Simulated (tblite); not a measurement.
# C5H14GaNO: the cost of one run

The runs use tblite 0.8.0 and PySCF 2.14.0, with density-fitted response routines of our own; the level of theory stands in each step. All values are computed, except where a source is named. Atoms count from 0, in the outputs and in this text.

## (1) The starting structure

22 atoms, charge 0, multiplicity 1; geometry from: force field or distance geometry start.

Bonds of the start (Å): C0–C1 1.55, C1–O2 1.43, O2–C3 1.44, C3–C4 1.56, C4–C5 1.54, C5–N6 1.47, N6–Ga7 1.92, Ga7–O2 1.86, C0–H8 1.11, C0–H9 1.12, C0–H10 1.10, C1–H11 1.11, C1–H12 1.10, C3–H13 1.11, C3–H14 1.11, C4–H15 1.11, C4–H16 1.11, C5–H17 1.11, C5–H18 1.11, N6–H19 1.04, Ga7–H20 1.61, Ga7–H21 1.60.

## (2) Geometry optimisation with GFN2-xTB

Job settings and geometry (Å):

```
{"job": {"kind": "relax", "xc": "GFN2-xTB", "basis": "xTB"}, "charge": 0, "multiplicity": 1}
C      2.718800     1.176600     0.483000
C      1.385500     1.287500    -0.290300
O      0.399300     0.460200     0.326100
C     -0.900300     0.914500    -0.105500
C     -2.041400     0.082800     0.547200
C     -2.169800    -1.312700    -0.097900
N     -1.039900    -2.174900     0.261200
Ga     0.608300    -1.312000    -0.201200
H      3.440600     1.913000     0.079800
H      2.538700     1.394900     1.564700
H      3.146500     0.164400     0.377500
H      1.102300     2.357700    -0.242600
H      1.548800     1.033600    -1.344700
H     -1.052500     1.956600     0.236400
H     -1.003400     0.907800    -1.207100
H     -3.001000     0.627200     0.393900
H     -1.876000    -0.003600     1.639000
H     -2.250100    -1.230100    -1.202400
H     -3.102700    -1.779000     0.278100
H     -1.103400    -3.047500    -0.303200
H      0.823900    -1.402400    -1.793100
H      1.817500    -1.995300     0.600300
```

Run with:

```
$ OMP_NUM_THREADS=1 python probes_run.py task.json out
```

This one command runs all jobs of the session in turn.

**Question.** How long does this first job take on 1 thread of Arm Neoverse N1, shared host, and how much memory does it need?

About 2.5 s, with a peak of 0.18 GiB.
